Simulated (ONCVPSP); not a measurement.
# An ONCV potential for Mg, from input to tests

Aim: build the potential from the settings below, then test how well it stands in for the atom: other configurations, scattering, ghost states and the plane-wave cutoff that it needs.

Program: ONCVPSP 4.0.1. Reference atom: LDA (Perdew-Wang 92), scalar-relativistic, spherical and spin-unpolarised. All values are calculated.

## 1. Settings

Typed settings, in words:

```json
{
  "element": "magnesium (Mg, Z = 12)",
  "type": "optimised norm-conserving Vanderbilt (ONCV)",
  "frozen core": "[He]",
  "valence charge": "10",
  "reference configuration": "2s2 2p6 3s2",
  "partial waves": "2s+3s: rc 1.20 bohr, ncon 4, nbas 9, qcut 11.3 1/bohr, 2 projectors; 2p: rc 0.85 bohr, ncon 3, nbas 7, qcut 15.4 1/bohr, 1 projector; d scattering state at 0.35 Ha: rc 1.05 bohr, ncon 5, nbas 8, qcut 7.7 1/bohr, 3 projectors, debl 1.8 Ha",
  "local potential": "polynomial inside 0.65 bohr (lpopt 5, dvloc0 3 Ha)",
  "core correction": "Teter function, fcfact 2.25, rcfact 1.5"
}
```

## 2. Generation

File Mg.dat:

```
# ATOM AND REFERENCE CONFIGURATION
# atsym  z   nc   nv     iexc    psfile
  Mg 12.00    1    3  -001012      upf
#
#   n    l    f
    1    0    2.00
    2    0    2.00
    2    1    6.00
    3    0    2.00
#
# PSEUDOPOTENTIAL AND OPTIMIZATION
# lmax
    2
#
#   l,   rc,      ep,       ncon, nbas, qcut
    0    1.20    0.00    4    9   11.30
    1    0.85    0.00    3    7   15.40
    2    1.05    0.35    5    8    7.70
#
# LOCAL POTENTIAL
# lloc, lpopt,  rc(5),   dvloc0
    4    5    0.65    3.00
#
# VANDERBILT-KLEINMAN-BYLANDER PROJECTORs
# l, nproj, debl
    0    2    0.60
    1    1    3.70
    2    3    1.80
#
# MODEL CORE CHARGE
# icmod, fcfact, rcfact
    3    2.25    1.50
#
# LOG DERIVATIVE ANALYSIS
# epsh1, epsh2, depsh
   -4.00    5.00    0.02
#
# OUTPUT GRID
# rlmax, drl
    6.00    0.01
#
# TEST CONFIGURATIONS
# ncnf
    4
# nvcnf
#   n    l    f
    3
    2    0    2.00
    2    1    6.00
    3    0    1.00
#
    3
    2    0    2.00
    2    1    6.00
    3    0    0.00
#
    3
    2    0    2.00
    2    1    6.00
    3    0    1.50
#
    4
    2    0    2.00
    2    1    6.00
    3    0    0.00
    3    1    1.00
#
```

The run is started by

```console
oncvpsp.x < Mg.dat > Mg.out
```

The output, Mg.out (without the consistency checks and plot data):

```text
ONCVPSP  (Optimized Norm-Conservinng Vanderbilt PSeudopotential)
scalar-relativistic version 4.0.1

#   n    l    f        energy (Ha)
    1    0    2.00    -4.6062488E+01
    2    0    2.00    -2.9141095E+00
    2    1    6.00    -1.7171481E+00
    3    0    2.00    -1.7573143E-01

Reference configufation results
  iterations    25
  all-electron total energy (Ha)   -1.99456229D+02

Begin loop to  construct optimized pseudo wave functions
and semi-local pseudopoentials for all angular momenta

Calculating optimized projector #   1

 for l=   0

    Fraction of norm inside rc  0.929350
    Optimizing pswf for qcut=  11.31 a_B^-1,  ecut=  63.95 Ha
    Residual kinetic energy error=  1.79D-08 Ha

    Energy error per electron        Cutoff
         Ha          eV             Ha
         0.01000     0.27211       15.31
         0.00100     0.02721       20.28
         0.00010     0.00272       27.21
         0.00001     0.00027       45.36

Calculating optimized projector #   2

 for l=   0

    Fraction of norm inside rc  0.028961
    Optimizing pswf for qcut=  11.31 a_B^-1,  ecut=  63.95 Ha
    Residual kinetic energy error=  2.38D-08 Ha

    Energy error per electron        Cutoff
         Ha          eV             Ha
         0.01000     0.27211        9.43
         0.00100     0.02721       14.70
         0.00010     0.00272       20.31
         0.00001     0.00027       42.35

Calculating optimized projector #   1

 for l=   1

    Fraction of norm inside rc  0.729151
    Optimizing pswf for qcut=  15.41 a_B^-1,  ecut= 118.73 Ha
    Residual kinetic energy error=  5.00D-06 Ha

    Energy error per electron        Cutoff
         Ha          eV             Ha
         0.01000     0.27211       73.85
         0.00100     0.02721       90.59
         0.00010     0.00272      103.54
         0.00001     0.00027      114.67

   Wellstate for l =  2  n =  3
     eigenvalue =   0.3500
     asymptotic potential =   0.8500
     half-point radius =  4.9494

   Wellstate for l =  2  n =  4
     eigenvalue =   2.1500
     asymptotic potential =   2.6500
     half-point radius =  2.9623

   Wellstate for l =  2  n =  5
     eigenvalue =   3.9500
     asymptotic potential =   4.4500
     half-point radius =  2.9938

Calculating optimized projector #   1

 for l=   2

    Fraction of norm inside rc  0.007871
    Optimizing pswf for qcut=   7.70 a_B^-1,  ecut=  29.65 Ha
    Residual kinetic energy error=  1.08D-04 Ha

    Energy error per electron        Cutoff
         Ha          eV             Ha
         0.01000     0.27211        4.64
         0.00100     0.02721       15.09
         0.00010     0.00272       30.23
         0.00001     0.00027      125.15

Calculating optimized projector #   2

 for l=   2

    Fraction of norm inside rc  0.080383
    Optimizing pswf for qcut=   7.70 a_B^-1,  ecut=  29.65 Ha
    Residual kinetic energy error=  2.15D-03 Ha

    Energy error per electron        Cutoff
         Ha          eV             Ha
         0.01000     0.27211       19.87
         0.00100     0.02721       34.16
         0.00010     0.00272       68.41
         0.00001     0.00027      224.30

Calculating optimized projector #   3

 for l=   2

    Fraction of norm inside rc  0.090378
    Optimizing pswf for qcut=   7.70 a_B^-1,  ecut=  29.65 Ha
    Residual kinetic energy error=  5.54D-03 Ha

    Energy error per electron        Cutoff
         Ha          eV             Ha
         0.01000     0.27211       25.79
         0.00100     0.02721       40.50
         0.00010     0.00272      191.62
         0.00001     0.00027      257.79

Construct Vanderbilt / Kleinmman-Bylander projectors

B matrix Hermiticity error, ll=   0
   1   2    1.5370E-04

  Orthonormal projector coefficients  7.7631E+00  1.1463E+00

B matrix Hermiticity error, ll=   2
   1   2    9.0725E-06
   1   3   -2.3800E-05
   2   3    4.6802E-05

  Orthonormal projector coefficients -1.4612E+02 -7.5449E+00 -2.2523E+00

Model core correction analysis
  based on d2Exc/dn_idn_j

d2excae - all-electron derivatives

   -6.685149D-02   -6.141893D-02   -3.279487D-03
   -6.141959D-02   -6.413569D-02   -3.891284D-03
   -3.279372D-03   -3.890864D-03   -3.598408D-02

d2excps - pseudofunction derivatives with no core correction

   -6.851846D-02   -6.665418D-02   -3.450826D-03
   -6.665438D-02   -6.758430D-02   -4.103729D-03
   -3.450754D-03   -4.103333D-03   -3.599480D-02

rms 2nd derivative error    2.781522E-03

rmatch, rhocmatch    0.2228   72.3886

Teter function model core charge with specified parameters

d2excps - pseudofunction derivatives with core correction

   -6.500738D-02   -6.451809D-02   -3.263545D-03
   -6.451804D-02   -6.590223D-02   -3.991638D-03
   -3.263403D-03   -3.991225D-03   -3.598480D-02

rms 2nd derivative error    1.691391E-03

Pseudoatom total energy  -63.069481

Diagnostic tests using Vanderbilt-Kleinman-Bylander pseudopotentials
  1 or more projectors used as specified by nproj input data

   l    rcore       rmatch      e in        delta e   norm test  slope test

   0   1.2037094   1.2402566  -2.9141095   0.0000036   1.0001228   1.0001156
   0   1.2037094   1.2402566  -0.1757314   0.0000031   1.0000353   1.0000291

   1   0.8508221   0.8766549  -1.7171481  -0.0000611   0.9999911   1.0000093

   2   1.0552760   1.0873165   0.3500000   0.0000285   1.0000752   1.0000752
   2   1.0552760   1.0873165   2.1500000   0.0000569   1.0001217   1.0001217
   2   1.0552760   1.0873165   3.9500000   0.0000639   1.0001971   1.0001971

 Testing for bound ghosts
   n   l    E NL Schr. Eq   E Basis Diag.   E Cutoff

   1   0       -2.914106       -2.914089    241.41
   2   0       -0.175728        0.070853    241.41

   2   1       -1.717209       -1.711082    213.02

       2                       -4.017151    394.93  WARNING - GHOST(-)

 Testing for highly-localized positive-energy ghosts
       l    <radius>/rc     E Basis Diag.   E Cutoff

       2        0.835528       95.577737    394.93  WARNING - GHOST(+)

Test configuration 0

   n   l     f        eae           eps        diff
   1   0  2.0000  -46.06248790
   2   0  2.0000   -2.91410945   -2.91410582    3.63D-06
   2   1  6.0000   -1.71714805   -1.71720917   -6.11D-05
   3   0  2.0000   -0.17573143   -0.17572829    3.14D-06

    Total energies and differences
      AE_ref= -1.99456229D+02  AE_tst= -1.99456229D+02  dif=  0.00D+00
      PS_ref= -6.30694808D+01  PS_tst= -6.30694808D+01  dif=  5.68D-14
      PSP excitation error= -5.68D-14

Test configuration 1

   n   l     f        eae           eps        diff
   1   0  2.0000  -46.40244118
   2   0  2.0000   -3.24899108   -3.24929413   -3.03D-04
   2   1  6.0000   -2.05151212   -2.05179806   -2.86D-04
   3   0  1.0000   -0.42340313   -0.42340918   -6.05D-06

    Total energies and differences
      AE_ref= -1.99456229D+02  AE_tst= -1.99159742D+02  dif=  2.96D-01
      PS_ref= -6.30694808D+01  PS_tst= -6.27729873D+01  dif=  2.96D-01
      PSP excitation error= -6.46D-06

Test configuration 2

   n   l     f        eae           eps        diff
   1   0  2.0000  -46.81771190
   2   0  2.0000   -3.65502956   -3.65593994   -9.10D-04
   2   1  6.0000   -2.45626538   -2.45705865   -7.93D-04

    Total energies and differences
      AE_ref= -1.99456229D+02  AE_tst= -1.98606909D+02  dif=  8.49D-01
      PS_ref= -6.30694808D+01  PS_tst= -6.22201233D+01  dif=  8.49D-01
      PSP excitation error= -3.74D-05

Test configuration 3

   n   l     f        eae           eps        diff
   1   0  2.0000  -46.22178126
   2   0  2.0000   -3.07142590   -3.07154016   -1.14D-04
   2   1  6.0000   -1.87426267   -1.87440935   -1.47D-04
   3   0  1.5000   -0.29494756   -0.29494644    1.12D-06

    Total energies and differences
      AE_ref= -1.99456229D+02  AE_tst= -1.99339028D+02  dif=  1.17D-01
      PS_ref= -6.30694808D+01  PS_tst= -6.29522781D+01  dif=  1.17D-01
      PSP excitation error= -1.64D-06

Test configuration 4

   n   l     f        eae           eps        diff
   1   0  2.0000  -46.46872350
   2   0  2.0000   -3.31487749   -3.31665961   -1.78D-03
   2   1  6.0000   -2.11652251   -2.11858575   -2.06D-03
   3   1  1.0000   -0.28932548   -0.28897226    3.53D-04

    Total energies and differences
      AE_ref= -1.99456229D+02  AE_tst= -1.98998412D+02  dif=  4.58D-01
      PS_ref= -6.30694808D+01  PS_tst= -6.26109655D+01  dif=  4.59D-01
      PSP excitation error= -6.98D-04
```

Run time: 3.3 s. Hardware: 1 thread of Intel Xeon 6975P-C, shared host.

All-electron and pseudo partial waves u(r) = r·R(r), from the program's wave files:

| r (bohr) | 2s AE | 2s PS |
| --- | --- | --- |
| 0.060 | -0.5560 | 0.2049 |
| 0.120 | -0.3873 | 0.4027 |
| 0.180 | 0.0010 | 0.5868 |
| 0.240 | 0.3995 | 0.7515 |
| 0.300 | 0.7282 | 0.8916 |
| 0.360 | 0.9675 | 1.0039 |
| 0.420 | 1.1218 | 1.0864 |
| 0.480 | 1.2047 | 1.1385 |
| 0.540 | 1.2327 | 1.1616 |
| 0.600 | 1.2205 | 1.1584 |
| 0.660 | 1.1796 | 1.1322 |
| 0.720 | 1.1201 | 1.0875 |
| 0.780 | 1.0490 | 1.0287 |
| 0.840 | 0.9720 | 0.9606 |
| 0.900 | 0.8928 | 0.8872 |
| 0.960 | 0.8143 | 0.8119 |
| 1.020 | 0.7384 | 0.7376 |
| 1.080 | 0.6663 | 0.6660 |
| 1.140 | 0.5986 | 0.5985 |
| 1.200 | 0.5360 | 0.5359 |
| 1.260 | 0.4784 | 0.4784 |
| 1.320 | 0.4259 | 0.4259 |
| 1.380 | 0.3783 | 0.3782 |
| 1.440 | 0.3353 | 0.3353 |
| 1.500 | 0.2967 | 0.2966 |
| 1.560 | 0.2621 | 0.2621 |

Densities times 4π (e/bohr³); a dash where the program caps the true core:

| r (bohr) | pseudo valence | true core | model core |
| --- | --- | --- | --- |
| 0.060 | 30.7 | – | 147 |
| 0.180 | 62.06 | 192.2 | 63.33 |
| 0.300 | 77.56 | 12.94 | 9.918 |
| 0.420 | 62.51 | 0.9146 | 0.2745 |
| 0.540 | 38.92 | 0.06851 | 0.002948 |
| 0.660 | 22.01 | 0.005231 | 1.939e-05 |
| 0.780 | 12.38 | 0.0004156 | 6.669e-05 |
| 0.900 | 6.987 | 3.333e-05 | 1.618e-05 |
| 1.020 | 3.938 | 2.74e-06 | 0 |
| 1.140 | 2.245 | 2.045e-07 | 0 |
| 1.260 | 1.318 | 0 | 0 |
| 1.380 | 0.8096 | 0 | 0 |
| 1.500 | 0.5306 | 0 | 0 |

## 3. Transferability, from the output's test configurations

The tests as a table, with energies relative to 2s2 2p6 3s2.

```csv
valence configuration,charge,ΔE all-electron (eV),error AE − PS (meV)
2s2 2p6 3s1,+1,8.068,-0.2
2s2 2p6 3s0,+2,23.111,-1.0
2s2 2p6 3s1.5,+0.5,3.189,0.0
2s2 2p6 3s0 3p1,+1,12.458,-19
```

## 4. Does it scatter like the atom?

Taken from the files of the generation run. The phase is arctan(r·R′/R) of the radial function R, unwrapped, with energies in Ha. A pole is an energy at which the radial function vanishes at the test radius. The pseudo phase is shifted by a multiple of π to meet the all-electron one at the reference energy. Levels narrower than the energy grid can be missing from the poles. The last column is the largest difference on the grid between −0.5 and +0.5 Ha.

```tsv
channel	radius (bohr)	reference (Ha)	poles AE	poles PS	window around the reference with phases within 0.05 rad (Ha)	largest difference near zero (rad)
s	1.22	-0.18	-2.25	-2.25	the whole range	0.000
p	0.86	-1.72	0.76	0.82	below 4.4	0.005
d	1.07	0.35	none	none	the whole range	0.000
```

Phases (rad) along the scan:

| E (Ha) | p AE | p PS | s AE | s PS |
| --- | --- | --- | --- | --- |
| -3.98 | 0.196 | 0.205 | 0.385 | 0.385 |
| -3.50 | -0.112 | -0.104 | -0.511 | -0.511 |
| -3.02 | -0.448 | -0.443 | -1.193 | -1.193 |
| -2.54 | -0.748 | -0.747 | -1.475 | -1.475 |
| -2.06 | -0.982 | -0.982 | -1.621 | -1.621 |
| -1.58 | -1.155 | -1.155 | -1.720 | -1.720 |
| -1.10 | -1.282 | -1.282 | -1.800 | -1.800 |
| -0.62 | -1.380 | -1.379 | -1.878 | -1.878 |
| -0.14 | -1.458 | -1.455 | -1.962 | -1.962 |
| 0.34 | -1.522 | -1.518 | -2.065 | -2.065 |
| 0.82 | -1.577 | -1.571 | -2.202 | -2.202 |
| 1.30 | -1.627 | -1.618 | -2.399 | -2.399 |
| 1.78 | -1.673 | -1.661 | -2.691 | -2.691 |
| 2.26 | -1.718 | -1.702 | -3.091 | -3.092 |
| 2.74 | -1.762 | -1.742 | -3.518 | -3.519 |
| 3.22 | -1.808 | -1.781 | -3.853 | -3.855 |
| 3.70 | -1.856 | -1.823 | -4.080 | -4.081 |
| 4.18 | -1.910 | -1.866 | -4.230 | -4.231 |
| 4.66 | -1.971 | -1.914 | -4.333 | -4.335 |

## 5. Plane-wave cutoff and ghosts

Read off the output, the cutoffs (Ha) at which the residual kinetic energy of the hardest occupied pseudo-wave falls to 1 and 0.1 mHa per electron: 91 Ha and 104 Ha.

The program's own ghost test: GHOST(-) flagged for d at -109.3 eV; GHOST(+) flagged for d at 2600.8 eV.

Cutoff (Ha) at which the first wave of each channel reaches a given error (Ha per electron):

| error | s | p | d |
| --- | --- | --- | --- |
| 1.0e-02 | 15.3 | 73.9 | 4.6 |
| 3.2e-03 | 18.1 | 82.7 | 8.9 |
| 1.0e-03 | 20.3 | 90.6 | 15.1 |
| 3.2e-04 | 22.6 | 97.5 | 22.3 |
| 1.0e-04 | 27.2 | 103.5 | 30.2 |
| 3.2e-05 | 39.9 | 108.8 | 40.7 |
| 1.0e-05 | 45.4 | 114.7 | 125.2 |

## 6. Outcome

| quantity | value |
| --- | --- |
| cutoffs for 1 and 0.1 mHa per electron, occupied waves | 91 Ha and 104 Ha |
| bound ghosts | d at -109.31 eV |
| GHOST(+) flags | d at 2601 eV |
| largest test error (AE − PS) | -19 meV, for 2s2 2p6 3s0 3p1 |
| largest phase difference near zero energy, channels read | 0.005 rad |
| rms error of d²Exc/dn², without and with the model core | 2.78 and 1.69 mHa |

What this shows: It has a bound ghost (d), a state that the atom doesn't have, and that rules the file out. By total energies transferability is good: the largest error is 19 meV on 12.5 eV, for 2s2 2p6 3s0 3p1. Atomic tests can pass in spite of a ghost, since they solve only for the levels asked. By its cutoff, 91 Ha for the looser tolerance, it is very hard. At the looser tolerance the 2p wave is the slowest; 2s needs 20 Ha. Near zero energy the phases of the channels with partial waves agree within 0.005 rad. The program also flags highly localised states, GHOST(+) (d).
